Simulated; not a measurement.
# Cd2HgS3: a closer look at a trial structure

The task, for Cd2HgS3: compute bands, density of states and charges and get the carriers' masses.

Program: an electronic-structure code. Level of theory: DFT PBE, scalar-relativistic, plane waves, PAW. These are calculated values, not measurements.

1 further run of the same task is left out (set aside as unsound or not needed).

## 1. The starting structure

It takes space group I-4m2 (No. 119, tetragonal). Conventional cell: a = 4.209 Å, b = 4.209 Å, c = 17.818 Å, α = 90.00°, β = 90.00°, γ = 90.00°. Around Cd (site symmetry 2mm) lie 4 S at 2.57 Å. Around Hg (site symmetry -4m2) lie 4 S at 2.59 Å. S (site symmetry -4m2) is surrounded by 4 Cd at 2.57 Å. S (site symmetry 2mm) is surrounded by 2 Cd at 2.57 Å and 2 Hg at 2.59 Å.

Structure file:

```cif
data_structure
_symmetry_space_group_name_H-M 'I-4m2'
_symmetry_Int_Tables_number 119
_cell_length_a 4.2086
_cell_length_b 4.2086
_cell_length_c 17.8177
_cell_angle_alpha 90.000
_cell_angle_beta 90.000
_cell_angle_gamma 90.000
_cell_volume 315.60
loop_
_atom_site_label
_atom_site_type_symbol
_atom_site_symmetry_multiplicity
_atom_site_Wyckoff_symbol
_atom_site_fract_x
_atom_site_fract_y
_atom_site_fract_z
_atom_site_occupancy
Cd1 Cd 4 e 0.50000 0.50000 0.16722 1
Hg1 Hg 2 a 0.00000 0.00000 0.00000 1
S1 S 2 c 0.00000 0.50000 0.25000 1
S2 S 4 f 0.50000 0.00000 0.41522 1
```

It is the end of an earlier relaxation with the same method, from a generated guess; it is a trial structure. At a tolerance of 0.02 Å it has space group I-4m2 (No. 119); it has 26.30 Å³/atom, an uncorrected energy of -0.49 eV/atom over the elements.

## 2. Static run: bands, density of states and charges

Contents of input.yaml:

```yaml
crystal:
  lattice:
    - [-2.1043118042, 2.1043118042, 8.9088503059]
    - [2.1043118042, -2.1043118042, 8.9088503059]
    - [2.1043118042, 2.1043118042, -8.9088503059]
  atoms:
    - { symbol: Cd, position: [0.667224607, 0.667224607, 0.0] }
    - { symbol: Cd, position: [0.332775393, 0.332775393, 0.0] }
    - { symbol: Hg, position: [0.0, 0.0, 0.0] }
    - { symbol: S, position: [0.75, 0.25, 0.5] }
    - { symbol: S, position: [0.4152200899, 0.9152200899, 0.5] }
    - { symbol: S, position: [0.0847799101, 0.5847799101, 0.5] }
basis:
  ecutwfc: 420
kpoints:
  mp_grid: { grid: [12, 12, 12] }
  band_path:
    path:
      - [[0.0, 0.0, 0.0], [0.0, 0.0, 0.5], [0.25, 0.25, 0.25], [0.0, 0.5, 0.0], [0.0, 0.0, 0.0], [0.5, 0.5, -0.5], [0.26394816, 0.73605184, -0.26394816]]
      - [[-0.26394816, 0.26394816, 0.26394816], [0.0, 0.0, 0.0]]
      - [[0.0, 0.0, 0.5], [-0.02789632, 0.02789632, 0.5]]
      - [[0.5, 0.5, -0.02789632], [0.5, 0.5, -0.5]]
    npoints: 14
hamiltonian:
  xc: pbe
scf:
  occupations: { method: gaussian, width: 0.02 }
  n_extra_bands: 15
output:
  forces: true
  stress: true
  eigenvalues: true
  populations: true
  dos: { projected: true, de: 0.02, nscf_kmesh: { grid: [18, 18, 18] } }
  bader: true
  write_density: true
  write_potential: true
  elf: true
  volumetric_format: npy
```

The run is started by

```bash
$ dft run input.yaml --threads 1 --pin off --max-ram 2560MiB --backend cpu --events-out ev --progress --plain --runs-dir out
```

What it wrote:

```text
Warning: RAYON_NUM_THREADS=1 ignored (pool sized by the plan → 1); use --threads N
basis.fft_grid_basis auto: the FFT boxes are laid along the combinations [[1, -1, 0], [0, 1, 0], [1, 0, 1]] of the cell's own vectors, 5.952, 9.393 and 4.209 Å long. The dense box has 40×64×30 points. Along the cell's own vectors, as sized, it would have 64×64×64, 3.41 times as many. Of the 8 symmetry operations that the crystal satisfies within crystal.symmetry.tolerance (time reversal apart; of a slab, those that keep its plane) the dense box along the cell's own vectors carries 8, and the one as laid loses 7 of those. basis.fft_grid_basis: typed keeps the cell's own vectors: state it where this run's energies or levels are differenced outside the engine with another run's, or held beside a run that keeps those vectors. Those combinations have planes normal to reciprocal vector 3, as the cell's own vectors have. Each planar average written beside output.write_density, output.write_potential has a row for each plane of the box: 30. The volumetric files lie along those combinations, not along the cell's own vectors: a cube or XSF file states them, and fields.json those of NumPy files.
scf.n_extra_bands = 15 over 39 filled bands (N_el = 78.0): the run solves 54 bands
Engine: dft, x86_64-unknown-linux-gnu
Pseudopotentials: kind: paw
Pseudopotential: Cd, paw, valence charge 20, recommended cutoff 420 eV (normal), Cd.paw
Pseudopotential: Hg, paw, valence charge 20, recommended cutoff 420 eV (normal), Hg.paw
Pseudopotential: S, paw, valence charge 6, recommended cutoff 420 eV (normal), S.paw
Functional definition: PBE
  parameter kappa = 0.804
  parameter beta = 0.06672455060314922
  exchange = pbe_x(kappa = kappa, mu = beta*pi^2/3)
  correlation = pbe_c(beta = beta)
Crystal: 6 atoms, lattice volume = 157.798 Å³
Basis set: ecut = 420 eV, 3025 PW (Γ), FFT grids on a1−a2, a2, a1+a3, exchange–correlation on 80×128×60 points (8 copies of the dense FFT grid, shifted against one another)
Bands: 54, of which v1, the nominal top of the filled ones, is band 39 counted from 1 (38 counted from 0)
Symmetry: 8 space group operations
Space group: I-4m2 (ITA 119), of the structure as read, at distance tolerance 5.4e-5 Å
k-points: 163 of 1728 (time reversal used)
Non-local potential: Cd, projectors of the file, l = 0: 3, l = 1: 2, l = 2: 2, l = 3: 1
Non-local potential: Hg, projectors of the file, l = 0: 3, l = 1: 2, l = 2: 2, l = 3: 1
Non-local potential: S, projectors of the file, l = 0: 2, l = 1: 2, l = 2: 2
PAW form: soft (Blöchl's): semilocal exchange-correlation on the pseudo side does not see the compensation charge
PAW one-centre angular grid: Cd, 590 points (default); XC on 64 Gauss nodes
PAW one-centre angular grid: Hg, 590 points (default); XC on 64 Gauss nodes
PAW one-centre angular grid: S, 110 points (default); XC on 64 Gauss nodes
Initial density: superposition of atomic densities (neutral atoms: chi_scale 0, normalization atom), corrected by the library's trained network
Initial wavefunctions: pseudopotential atomic-orbital guess
Functional: x = pbe(κ = 0.804, μ = 0.2195149727645171), c = pbe(β = 0.06672455060314922)
SCF iter   1: F=—  HF=-33031.452106 eV  |F-HF|=—  |Δ(HF+E_count)|=         —  Δρ=7.95e-4  dr2=2.44e-3  ethr=1.77e-3  ⟨swp⟩=6.0  Hψ=34559  notcnv=0  defer=293
preconditioner: auto → Resta (q_TF=auto, 2.426 Å⁻¹)  ε∞=4.0  [insulator: Δε(μ)=0.465 eV  Ē_g=12.628 eV  σ=0.020 eV  W_gap=1.00  n_scr=42 (ndim 8)  ℏωp=21.7 eV  f_vac=0.144  D(μ)=0.00/eV (n_scr^D=0)  ε∞_Penn≈4.0]
SCF iter   2: F=—  HF=-33031.453980 eV  |F-HF|=—  |Δ(HF+E_count)|=   1.87e-3  Δρ=3.77e-4  dr2=4.16e-4  ethr=3.13e-6  ⟨swp⟩=2.1  Hψ=15018  notcnv=0  defer=1291
SCF iter   3: F=—  HF=-33031.454037 eV  |F-HF|=—  |Δ(HF+E_count)|=   5.75e-5  Δρ=1.36e-4  dr2=2.98e-5  ethr=5.33e-7  ⟨swp⟩=2.0  Hψ=11491  notcnv=0  defer=1291
SCF iter   4: F=—  HF=-33031.454258 eV  |F-HF|=—  |Δ(HF+E_count)|=   2.21e-4  Δρ=5.95e-5  dr2=7.44e-6  ethr=3.82e-8  ⟨swp⟩=2.9  Hψ=12124  notcnv=0  defer=1291
SCF iter   5: F=—  HF=-33031.454266 eV  |F-HF|=—  |Δ(HF+E_count)|=   7.84e-6  Δρ=1.82e-5  dr2=5.79e-7  ethr=9.54e-9  ⟨swp⟩=2.0  Hψ=11588  notcnv=0  defer=1291
SCF iter   6: F=-33031.454267 eV  HF=-33031.454267 eV  |F-HF|=8.34e-8  |Δ(HF+E_count)|=   4.89e-7  Δρ=7.49e-6  dr2=9.80e-8  ethr=1.28e-10  ⟨swp⟩=14.5  Hψ=64976  notcnv=0
SCF 1 converged in 6 iterations: F = -33031.454267 eV  dr2 = 9.80e-8
NSCF: frozen V_eff on 130 k-points
NSCF: frozen V_eff on 480 k-points
SCF converged after 6 iterations
Free energy (F): -33031.454267 eV
Harris-Foulkes:  -33031.454267 eV  (|F-HF|=8.34e-8)
Internal energy: -33031.454267 eV  (E = F + TS)
E sigma→0 (E₀):  -33031.454267 eV
Fermi energy:    6.843066 eV
--- Per-component energies (eV) ---
  E_band       = -1555.335730
  E_kinetic    = 1929.670441
  E_local      = -11697.678973  (includes V_loc(G=0)·N_el)
  E_nonlocal   = 226.150472
  E_hartree    = 5243.648896
  E_xc         = -862.971883
  E_vxc        = -964.788091  (∫ρ·V_xc dr)
  E_paw        = -19912.123356  (= ΣΔE_a)
  E_vpaw       = -1536.013374  (= ΣTr[D̂ρ^β])
  E_aug_tail   = 0.000972  (compensation charges beyond the density's cutoff)
  E_ewald      = -7958.150837
  E_smearing   = -0.000000  (= −TS)
  E_closure    = 0.000000  (closes the sum)
  Σ components = -33031.454267   (vs F -33031.454267, Δ=0.00e0)
--- Forces (eV/Å), atoms counted from 1 ---
  atom   1  Cd     0.00000000     0.00000000     0.00536827
  atom   2  Cd     0.00000000     0.00000000    -0.00536827
  atom   3  Hg     0.00000000     0.00000000     0.00000000
  atom   4  S     -0.00000000     0.00000000     0.00000000
  atom   5  S     -0.00000000     0.00000000    -0.00882304
  atom   6  S     -0.00000000     0.00000000     0.00882304
  max |Σ_I F_I| component: 6.59e-17 eV/Å
--- Stress (GPa, compression-positive) ---
        0.007296       0.000000       0.000000
        0.000000       0.007296       0.000000
        0.000000       0.000000       0.002850
  P = ⅓ Tr σ = 0.0058 GPa (0.058 kbar)
--- Band table (eV; the first three rows and the last of 163) ---
  k-point 0: bands = ["-107.0811", "-94.7849", "-94.7849", "-55.8574", "-55.8571", "-55.8571", "-55.8571", "-55.8547", "-55.8547", "-55.5578", "-55.5552", "-55.5552", "-5.7428", "-5.3344", "-5.3008", "-1.0663", "-1.0663", "-1.0195", "-0.9103", "-0.9103", "-0.8504", "-0.8316", "-0.6948", "-0.6559", "-0.6404", "0.4549", "0.4549", "0.5893", "0.7615", "1.0420", "3.1314", "3.6932", "5.0652", "5.0652", "5.2355", "5.2355", "6.5888", "6.6074", "6.6074", "7.0782", "10.0661", "10.3403", "10.5430", "10.8650", "12.9704", "12.9709", "12.9709", "14.7594", "14.8943", "15.3563", "15.3563", "15.3826", "15.3826", "17.2738"]
  k-point 1: bands = ["-107.0811", "-94.7849", "-94.7849", "-55.8574", "-55.8571", "-55.8571", "-55.8571", "-55.8548", "-55.8548", "-55.5578", "-55.5552", "-55.5552", "-5.7067", "-5.3260", "-5.2910", "-1.0586", "-1.0544", "-1.0066", "-0.9326", "-0.8928", "-0.8345", "-0.8020", "-0.7001", "-0.6665", "-0.6065", "0.4445", "0.4642", "0.6611", "0.7808", "1.0244", "3.0111", "3.5547", "4.9312", "5.0518", "5.1686", "5.2735", "5.9295", "6.4438", "6.4621", "7.8262", "10.1573", "10.5153", "10.8413", "11.1365", "12.6140", "13.1581", "13.1638", "14.1172", "14.1234", "15.3178", "15.3622", "15.8147", "15.8472", "17.0273"]
  k-point 2: bands = ["-107.0811", "-94.7849", "-94.7849", "-55.8573", "-55.8572", "-55.8571", "-55.8571", "-55.8548", "-55.8548", "-55.5578", "-55.5552", "-55.5552", "-5.6075", "-5.3030", "-5.2643", "-1.0302", "-1.0146", "-0.9815", "-0.9537", "-0.8402", "-0.7917", "-0.7556", "-0.7187", "-0.6940", "-0.5203", "0.4623", "0.5011", "0.8158", "0.8348", "0.9723", "2.7372", "3.2487", "4.6266", "4.7041", "4.9563", "5.3047", "5.5347", "6.0739", "6.0892", "8.7427", "10.3281", "10.8380", "11.6302", "11.8965", "11.9213", "13.2112", "13.2980", "13.6787", "13.6923", "15.1158", "15.1907", "15.7935", "16.2161", "16.3261"]
  k-point 162: bands = ["-107.0811", "-94.7849", "-94.7849", "-55.8574", "-55.8571", "-55.8571", "-55.8571", "-55.8548", "-55.8548", "-55.5578", "-55.5552", "-55.5552", "-5.6544", "-5.5418", "-5.1841", "-1.0605", "-1.0605", "-1.0494", "-0.9187", "-0.9187", "-0.8764", "-0.7881", "-0.6942", "-0.6565", "-0.6304", "0.4613", "0.4613", "0.7237", "0.7414", "1.0420", "2.5484", "4.7280", "4.7332", "4.7332", "5.2984", "5.9192", "5.9192", "6.2234", "6.2234", "8.5763", "9.0449", "10.2021", "10.5209", "11.8147", "11.9605", "13.6694", "13.6694", "13.6959", "13.6959", "15.3750", "15.8417", "15.8532", "16.8741", "16.8741"]
--- Löwdin populations: 6 sites ---
  site symbol       q [e]
     0     Cd     18.7409
     1     Cd     18.7409
     2     Hg     18.9001
     3      S      7.0642
     4      S      6.9827
     5      S      6.9827
  spilling = 0.007545 (of n_electrons = 78.000000)
--- Bader charges: 6 sites ---
  site symbol  charge [e]  shift [e]
     0     Cd      0.8553     0.0032
     1     Cd      0.8553     0.0032
     2     Hg      0.5352     0.0022
     3      S     -0.8505     0.0031
     4      S     -0.6976     0.0027
     5      S     -0.6976     0.0027
  estimated error of the sums over rays = 3.0e-4 e
```

Wall time 18 min (1 thread of Intel Xeon at 2.50GHz (Skylake/Cascade Lake), shared host); peak memory 2.3 GiB.

Site by site:

| atom | Löwdin electrons | Bader charge (e) | Bader volume (Å³) |
| --- | --- | --- | --- |
| Cd1 | 18.74 | +0.86 | 22.0 |
| Cd2 | 18.74 | +0.86 | 22.0 |
| Hg3 | 18.90 | +0.54 | 26.6 |
| S4 | 7.06 | -0.85 | 30.2 |
| S5 | 6.98 | -0.70 | 28.4 |
| S6 | 6.98 | -0.70 | 28.4 |

The Löwdin counts miss 0.59 of the 78 electrons, which the atomic orbitals do not span, so they are no charges.

bands.tsv at the labelled points (eV, zero at the valence-band top; the bands nearest the gap):

| point | band 36 | band 37 | band 38 | band 39 | band 40 | band 41 | band 42 | band 43 |
| --- | --- | --- | --- | --- | --- | --- | --- | --- |
| Γ | -1.37 | -0.02 | 0.00 | 0.00 | 0.47 | 3.46 | 3.73 | 3.94 |
| X | -2.06 | -1.97 | -1.84 | -1.83 | 3.47 | 3.59 | 4.55 | 4.63 |
| P | -1.98 | -1.94 | -1.93 | -1.83 | 3.48 | 3.84 | 3.96 | 4.46 |
| N | -0.89 | -0.85 | -0.75 | -0.58 | 2.23 | 3.25 | 3.59 | 6.10 |
| Γ | -1.37 | -0.02 | 0.00 | 0.00 | 0.47 | 3.46 | 3.73 | 3.94 |
| M | -0.69 | -0.69 | -0.38 | -0.38 | 1.97 | 2.44 | 3.59 | 3.91 |
| S | -0.93 | -0.89 | -0.83 | -0.57 | 2.23 | 2.97 | 3.83 | 5.93 |
| S0 | -0.93 | -0.89 | -0.83 | -0.57 | 2.23 | 2.97 | 3.83 | 5.93 |
| Γ | -1.37 | -0.02 | 0.00 | 0.00 | 0.47 | 3.46 | 3.73 | 3.94 |
| X | -2.06 | -1.97 | -1.84 | -1.83 | 3.47 | 3.59 | 4.55 | 4.63 |
| R | -2.01 | -1.94 | -1.85 | -1.84 | 3.47 | 3.62 | 4.55 | 4.63 |
| G | -2.01 | -1.94 | -1.85 | -1.84 | 3.47 | 3.62 | 4.55 | 4.63 |
| M | -0.69 | -0.69 | -0.38 | -0.38 | 1.97 | 2.44 | 3.59 | 3.91 |

Highest filled and lowest empty level along the path:

```
distance (1/Å)  highest filled (eV)  lowest empty (eV)
          0.00                 0.00               0.47
          0.30                -0.40               1.88
          0.60                -1.10               3.05
          0.90                -1.66               3.40
          1.08                -1.83               3.47
          1.13                -1.83               3.47
          1.18                -1.83               3.48
          1.23                -1.83               3.48
          1.45                -1.58               3.38
          1.66                -1.07               3.05
          1.87                -0.70               2.38
          2.09                -0.52               2.29
          2.31                -0.26               2.20
          2.53                -0.07               1.37
          2.75                 0.00               0.47
          2.85                -0.05               0.82
          2.95                -0.17               1.35
          3.05                -0.34               1.84
          3.20                -0.38               1.99
          3.40                -0.40               2.02
          3.60                -0.45               2.02
          3.80                -0.57               2.23
          3.97                -0.48               2.50
          4.20                -0.20               2.13
          4.42                -0.03               1.14
          4.59                -1.83               3.47
          4.61                -1.83               3.47
          4.62                -1.83               3.47
          4.64                -1.84               3.47
          4.72                -1.82               3.50
          5.01                -1.01               3.25
          5.29                -0.30               2.37
          5.58                -0.36               1.98
```

Counts of states by energy window (eV from the valence-band top), total and by projection:

```csv
from,to,total,Cd 5s,Cd 4d,Hg 5d,S 3p
-7,-6,3.43,0.02,0.65,2.38,0.30
-6,-5,7.25,0.06,0.17,6.46,0.40
-5,-4,1.92,0.16,0.04,0.09,1.06
-4,-3,2.89,0.67,0.09,0.16,1.71
-3,-2,2.78,0.15,0.10,0.11,2.16
-2,-1,6.64,0.08,0.22,0.25,5.75
-1,0,3.77,0.02,0.13,0.21,3.27
0,1,0.01,0.00,0.00,0.00,0.00
1,2,0.25,0.06,0.00,0.00,0.09
2,3,1.38,0.24,0.00,0.00,0.46
3,4,2.76,0.88,0.00,0.00,0.74
4,5,2.99,0.87,0.00,0.00,0.59
5,6,3.61,0.14,0.00,0.00,0.22
```

Below -7 eV lie 49 or so more states.

The maps below are laid out on this run's own conventional cell (a, b, c = 4.209, 4.209, 17.818 Å).

Density in a lattice plane of the grid's cell (edges 4.21 and 17.82 Å, at 0.000 of the third edge), which holds Cd and Hg and S.

Ten even steps from ' ' (0.01 e/Å³) to '@' (17.72 e/Å³):
```
            
            
            
            
            
--          
@@..      ..
            
            
            
            
            
@@..      ..
--          
            
            
            
            
            
@@::      ::
```
Columns run along the first of these edges and rows up along the second, over one cell in 6 and 20 even steps from the bottom left corner. Atoms in the plane (fractional): Cd at (0.00, 0.67), Cd at (0.00, 0.33), Hg at (0.00, 0.00), S at (0.50, 0.75), S at (0.50, 0.42), S at (0.50, 0.08).

ELF in the same plane.

Values, 12 rows by 6 columns:
```
0.16 0.13 0.03 0.01 0.03 0.13
0.01 0.03 0.26 0.46 0.26 0.03
0.11 0.44 0.82 0.00 0.82 0.44
0.92 0.44 0.18 0.46 0.18 0.44
0.11 0.08 0.02 0.01 0.02 0.08
0.00 0.02 0.18 0.33 0.18 0.02
0.11 0.45 0.83 0.00 0.83 0.45
0.92 0.44 0.19 0.48 0.19 0.44
0.11 0.09 0.02 0.01 0.02 0.09
0.01 0.03 0.28 0.48 0.28 0.03
0.16 0.36 0.81 0.00 0.81 0.36
0.78 0.48 0.20 0.33 0.20 0.48
```
Columns run along the first of these edges and rows up along the second, over one cell in 6 and 12 even steps from the bottom left corner. Atoms in the plane (fractional): Cd at (0.00, 0.67), Cd at (0.00, 0.33), Hg at (0.00, 0.00), S at (0.50, 0.75), S at (0.50, 0.42), S at (0.50, 0.08).

Both are smooth fields of the valence electrons: close to the nuclei they are not physical.

Maxima of ELF outside the ion cores: 0.89 in the shell around S, 0.8 Å from S.

## 3. Seeking the band edges over the whole zone

Contents of input.yaml:

```yaml
crystal:
  lattice:
    - [-2.1043118042, 2.1043118042, 8.9088503059]
    - [2.1043118042, -2.1043118042, 8.9088503059]
    - [2.1043118042, 2.1043118042, -8.9088503059]
  atoms:
    - { symbol: Cd, position: [0.667224607, 0.667224607, 0.0] }
    - { symbol: Cd, position: [0.332775393, 0.332775393, 0.0] }
    - { symbol: Hg, position: [0.0, 0.0, 0.0] }
    - { symbol: S, position: [0.75, 0.25, 0.5] }
    - { symbol: S, position: [0.4152200899, 0.9152200899, 0.5] }
    - { symbol: S, position: [0.0847799101, 0.5847799101, 0.5] }
basis:
  ecutwfc: 420
kpoints:
  mp_grid: { grid: [12, 12, 12] }
  band_path: { path: [VBM, CBM], npoints: 2 }
hamiltonian:
  xc: pbe
scf:
  occupations: { method: gaussian, width: 0.02 }
output:
  forces: false
  stress: false
  eigenvalues: true
checkpoint:
  read: start.run
  write: ck
  compress: false
  write_wavefunctions: false
  write_every: 100000
```

The run is started by

```bash
$ dft run input.yaml --threads 1 --pin off --max-ram 2560MiB --backend cpu --events-out ev --progress --plain --runs-dir out
```

What it wrote, cut to the lines that bear on the results:

```text
[...]
SCF converged after 3 iterations
Free energy (F): -33031.454386 eV
[...]
E sigma→0 (E₀):  -33031.454386 eV
Fermi energy:    6.843043 eV
[...]
--- Band table (eV; the first three rows and the last of 163) ---
[...]
```

It took 4 min on 1 thread of Intel Xeon at 2.50GHz (Skylake/Cascade Lake), shared host; peak memory 0.98 GiB.

start.run is the saved state of the run that this one goes on from.

(Continued in part 2 of 2.)
